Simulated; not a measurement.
What does this script print? It uses an electronic-structure code, Python API.

The script, `energy.py`:
```python
"""Electronic structure of the C2H9NSSi molecule."""

import json

import dft


def main() -> None:
    geometry_ang = [
        ("C", (-1.5474, 0.0319, 0.1634)),
        ("N", (-0.2766, -0.1201, -0.4559)),
        ("C", (0.1706, -1.4644, -0.1427)),
        ("Si", (0.8948, 1.21, -0.63)),
        ("S", (1.5008, 1.7143, 1.3096)),
        ("H", (-2.0775, 1.0059, -0.2208)),
        ("H", (-1.5071, 0.1459, 1.2482)),
        ("H", (-2.2355, -0.7288, -0.1114)),
        ("H", (1.0981, -1.7113, -0.6707)),
        ("H", (-0.5485, -2.2223, -0.35)),
        ("H", (0.4435, -1.5597, 0.9556)),
        ("H", (1.9883, 0.7581, -1.4278)),
        ("H", (0.055, 2.3642, -1.2584)),
        ("H", (2.0284, 0.5471, 1.6196)),
    ]
    mol = dft.Crystal.molecule()
    for symbol, xyz in geometry_ang:
        mol = mol.atom(symbol, xyz)

    model = mol.calculation().basis(gaussian="def2-SVPD").correlation("rpa")
    print(model.to_yaml())
    result = model.run()
    report = result.report

    for key in ("converged", "free_energy_ev", "reference_energy_ev", "n_frozen", "n_occupied", "n_virtual"):
        print(f"{key:22s} {report[key]}")

    parts = report["correlation"]
    for name in ("random_phase", "coupled_cluster", "perturbative"):
        if name in parts:
            print(f"{name:16s} {parts[name]['energy']['hartree']:12.7f} Ha")
    if "second_order" in parts:
        pair = parts["second_order"]
        print(f"MP2 same spin {pair['same_spin']['hartree']:.7f} Ha, opposite spin {pair['opposite_spin']['hartree']:.7f} Ha")

    field = report["mean_field"]
    print("<S^2> =", round(abs(field["state"]["spin_squared"]), 4), " relativity:", field["relativity"])
    print("passes:", field["passes"])
    if "symmetry" in field:
        print("occupied orbitals by irrep:", field["symmetry"]["occupied"])
    with open("c2h9nssi.json", "w") as handle:
        json.dump({k: report[k] for k in ("free_energy_ev", "reference_energy_ev", "n_occupied", "n_virtual")}, handle, indent=1)


if __name__ == "__main__":
    main()
```

```console
$ python energy.py
crystal:
  periodic: [false, false, false]
  atoms:
    - { symbol: C, position_ang: [-1.5474, 0.0319, 0.1634] }
    - { symbol: "N", position_ang: [-0.2766, -0.1201, -0.4559] }
    - { symbol: C, position_ang: [0.1706, -1.4644, -0.1427] }
    - { symbol: Si, position_ang: [0.8948, 1.21, -0.63] }
    - { symbol: S, position_ang: [1.5008, 1.7143, 1.3096] }
    - { symbol: H, position_ang: [-2.0775, 1.0059, -0.2208] }
    - { symbol: H, position_ang: [-1.5071, 0.1459, 1.2482] }
    - { symbol: H, position_ang: [-2.2355, -0.7288, -0.1114] }
    - { symbol: H, position_ang: [1.0981, -1.7113, -0.6707] }
    - { symbol: H, position_ang: [-0.5485, -2.2223, -0.35] }
    - { symbol: H, position_ang: [0.4435, -1.5597, 0.9556] }
    - { symbol: H, position_ang: [1.9883, 0.7581, -1.4278] }
    - { symbol: H, position_ang: [0.055, 2.3642, -1.2584] }
    - { symbol: H, position_ang: [2.0284, 0.5471, 1.6196] }
basis:
  gaussian:
    orbitals: def2-SVPD
correlation:
  method: rpa

converged              True
free_energy_ev         -22380.90593750103
reference_energy_ev    -22357.024430756817
n_frozen               13
n_occupied             [16, 16]
n_virtual              [154, 154]
random_phase       -0.8776292 Ha
<S^2> = 0.0  relativity: none
passes: {'evaluations': 13, 'products': 39}
occupied orbitals by irrep: [{'A': 29}, {'A': 29}]
```

It writes `c2h9nssi.json`:
```json
{
 "free_energy_ev": -22380.90593750103,
 "reference_energy_ev": -22357.024430756817,
 "n_occupied": [
  16,
  16
 ],
 "n_virtual": [
  154,
  154
 ]
}
```

Notes:
- Total energies depend on the basis set; only differences at equal settings carry meaning.
- The geometry is a force-field or estimated start, not a minimum of this method, and the basis set is short of its limit.
- Inner cores stay frozen, so this is valence correlation.
- S² is that of the Hartree-Fock reference.
- Hardware and time: 5 s on 1 thread of AMD EPYC 9R45 96-Core Processor (Zen 5) (shared host), peak memory 0.56 GiB.

(Lines on the test bed's own set-up are left out of the output.)
